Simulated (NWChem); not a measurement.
**the pair CS2···SiH4, step by step**

Aim: the energy (singlet CH4S2Si, HF/6-31G*), then the energy (singlet CS2, HF/6-31G*), then the energy (singlet SiH4, HF/6-31G*), then a single-point energy (singlet CS2, HF/6-31G*), then a single-point energy (singlet SiH4, HF/6-31G*) of CH4S2Si and its partners. 

The calculation is run with NWChem 7.3.0.

## Step 1: The molecule

CH4S2Si: 8 atoms, total charge 0, spin state singlet. The two molecules were placed rigidly side by side, at 0.8 times their contact distance; the pair isn't optimised.

Bond lengths: S1–C2 1.548 Å, C2–S3 1.548 Å, Si4–H5 1.485 Å, Si4–H6 1.485 Å, Si4–H7 1.485 Å, Si4–H8 1.485 Å. Angles: S1–C2–S3 180.0°, H5–Si4–H6 109.5°, H5–Si4–H7 109.5°, H5–Si4–H8 109.5°, H6–Si4–H7 109.5°, H6–Si4–H8 109.5°, H7–Si4–H8 109.5°.

## Step 2: A single-point energy at HF/6-31G(d) (spherical functions) (run 1)

geom.nw

```
start geom
title "CH4S2Si"
memory 2200 mb

geometry units angstrom noautosym nocenter noautoz
S        1.357000      -0.156000       0.729100
C        0.000000       0.000000       0.000000
S       -1.357000       0.156000      -0.729100
Si       1.001070       0.035540       3.924170
H        0.029170      -0.390920       4.962230
H        1.804770      -1.134310       3.488770
H        1.901750       1.073340       4.485970
H        0.268360       0.593590       2.759750
end

basis "ao basis" spherical bse
* library 6-31G*
end

scf
thresh 1e-08
maxiter 80
print low
end

task scf energy
```

On the command line:

```
$ nwchem geom.nw > geom.out
```

Standard output (excerpt; [...] marks lines left out):

```text
[...]
  functions       =    76
[...]
  wavefunction    = RHF
[...]
         Total SCF energy =  -1124.085881938799
      One-electron energy =  -1993.867254607459
      Two-electron energy =    648.548262402498
 Nuclear repulsion energy =    221.233110266162
        Time for solution =     11.4s
 Task  times  cpu:       11.7s     wall:       11.7s
[...]
```

Run time: 12 s. Hardware: 1 thread of Intel Xeon 6975P-C (Granite Rapids), shared host; peak memory 0.096 GiB.

## Step 3: CS2: a single-point energy at HF/6-31G(d) (spherical functions) (run 2)

cs2.nw

```
echo
start cs2
memory stack 880 mb heap 220 mb global 1100 mb
geometry noautosym nocenter noautoz
  S        1.357000      -0.156000       0.729100
  C        0.000000       0.000000       0.000000
  S       -1.357000       0.156000      -0.729100
end
basis spherical bse
  * library 6-31G*
end
scf
  thresh 1e-08
  maxiter 80
  print low
end
task scf
```

On the command line:

```
$ nwchem cs2.nw > cs2.out
```

Standard output (excerpt; [...] marks lines left out):

```text
[...]
  functions       =    50
[...]
  wavefunction    = RHF
[...]
         Total SCF energy =   -832.881537876952
      One-electron energy =  -1367.181656642951
      Two-electron energy =    424.933837457991
 Nuclear repulsion energy =    109.366281308007
        Time for solution =      2.9s
 Task  times  cpu:        3.0s     wall:        3.0s
[...]
```

Wall time 3.6 s (1 thread of Intel Xeon 6975P-C (Granite Rapids), shared host); peak memory 0.094 GiB.

## Step 4: SiH4: the energy at HF/6-31G(d) (spherical functions) (run 3)

mol.nw

```
start mol
memory stack 880 mb heap 220 mb global 1100 mb

geometry units angstrom noautosym nocenter noautoz
  Si     1.001070     0.035540     3.924170
  H      0.029170    -0.390920     4.962230
  H      1.804770    -1.134310     3.488770
  H      1.901750     1.073340     4.485970
  H      0.268360     0.593590     2.759750
end

basis spherical bse
  Si library 6-31G*
  H library 6-31G*
end

scf
  thresh 1e-08
  maxiter 80
  print low
end

task scf energy
```

On the command line:

```
$ nwchem mol.nw > mol.out
```

Standard output (excerpt; [...] marks lines left out):

```text
[...]
  functions       =    26
[...]
  wavefunction    = RHF
[...]
         Total SCF energy =   -291.223894155120
      One-electron energy =   -445.484868049388
      Two-electron energy =    132.990387714152
 Nuclear repulsion energy =     21.270586180117
        Time for solution =      0.6s
 Task  times  cpu:        0.7s     wall:        0.7s
[...]
```

It took 1.2 s on 1 thread of Intel Xeon 6975P-C (Granite Rapids), shared host; peak memory 0.096 GiB.

## Step 5: CS2 among ghost functions: the energy at HF/6-31G(d) (spherical functions, with ghost functions) (run 4)

cs2.nw

```
start cs2
memory 2200 mb

geometry units au noautosym nocenter noautoz
 S      2.56435835    -0.29479728     1.37779932
 C      0.00000000     0.00000000     0.00000000
 S     -2.56435835     0.29479728    -1.37779932
 bqSi     1.891748     0.067161     7.415607
 bqH      0.055123    -0.738732     9.377256
 bqH      3.410521    -2.143535     6.592820
 bqH      3.593787     2.028319     8.477255
 bqH      0.507127     1.121723     5.215172
end

basis spherical bse
 S library 6-31G*
 C library 6-31G*
 bqSi library Si 6-31G*
 bqH library H 6-31G*
end

scf
 thresh 1e-08
 maxiter 80
 print low
end

task scf
```

On the command line:

```
$ nwchem cs2.nw > cs2.out
```

Standard output (excerpt; [...] marks lines left out):

```text
[...]
  functions       =    76
[...]
  wavefunction    = RHF
[...]
         Total SCF energy =   -832.881764347379
      One-electron energy =  -1367.172423417317
      Two-electron energy =    424.924385660657
 Nuclear repulsion energy =    109.366273409281
        Time for solution =      8.7s
 Task  times  cpu:        9.0s     wall:        9.0s
[...]
```

Run time: 9.6 s. Hardware: 1 thread of Intel Xeon 6975P-C (Granite Rapids), shared host; peak memory 0.097 GiB.

## Step 6: SiH4 among ghost functions: the energy at HF/6-31G(d) (spherical functions, with ghost functions) (run 5)

job.nw

```
start job
memory 2200 mb

geometry units angstrom noautosym nocenter noautoz
Si       1.001070       0.035540       3.924170
H        0.029170      -0.390920       4.962230
H        1.804770      -1.134310       3.488770
H        1.901750       1.073340       4.485970
H        0.268360       0.593590       2.759750
bqS      1.357000    -0.156000     0.729100
bqC      0.000000     0.000000     0.000000
bqS     -1.357000     0.156000    -0.729100
end

basis spherical bse
Si library 6-31G*
H library 6-31G*
bqS library S 6-31G*
bqC library C 6-31G*
end

scf
thresh 1e-08
maxiter 80
print low
end

task scf energy
```

On the command line:

```
$ nwchem job.nw > job.out
```

Standard output (excerpt; [...] marks lines left out):

```text
[...]
  functions       =    76
[...]
  wavefunction    = RHF
[...]
         Total SCF energy =   -291.224096409788
      One-electron energy =   -445.480984500608
      Two-electron energy =    132.986301910704
 Nuclear repulsion energy =     21.270586180117
        Time for solution =      5.6s
 Task  times  cpu:        5.7s     wall:        5.7s
[...]
```

Wall time 6.3 s (1 thread of Intel Xeon 6975P-C (Granite Rapids), shared host); peak memory 0.096 GiB.

## Step 7: Results

```
                                                                                                               quantity           value
                                                                                         run 1, HF/6-31G*: total energy  -1124.08588 Eh
                                                                                                      CS2: total energy   -832.88154 Eh
                                                                                                     SiH4: total energy   -291.22389 Eh
                                                                                CS2 among ghost functions: total energy   -832.88176 Eh
                                                                               SiH4 among ghost functions: total energy   -291.22410 Eh
              interaction energy of the rigid parts CS2 and SiH4 (parts in their own basis; closest atoms 2.42 Å apart)        0.532 eV
interaction energy of the rigid parts CS2 and SiH4 (parts in the whole basis, counterpoise; closest atoms 2.42 Å apart)        0.544 eV
```

In words: The interaction energy of the rigid parts CS2 and SiH4 (parts in their own basis; closest atoms 2.42 Å apart) is 0.53 eV (51.3 kJ/mol): the parts repel at this shape. Without counterpoise this holds the superposition error of the basis. The interaction energy of the rigid parts CS2 and SiH4 (parts in the whole basis, counterpoise; closest atoms 2.42 Å apart) is 0.54 eV (12.5 kcal/mol): the parts repel at this shape. The basis-set superposition error is 1.1 kJ/mol.
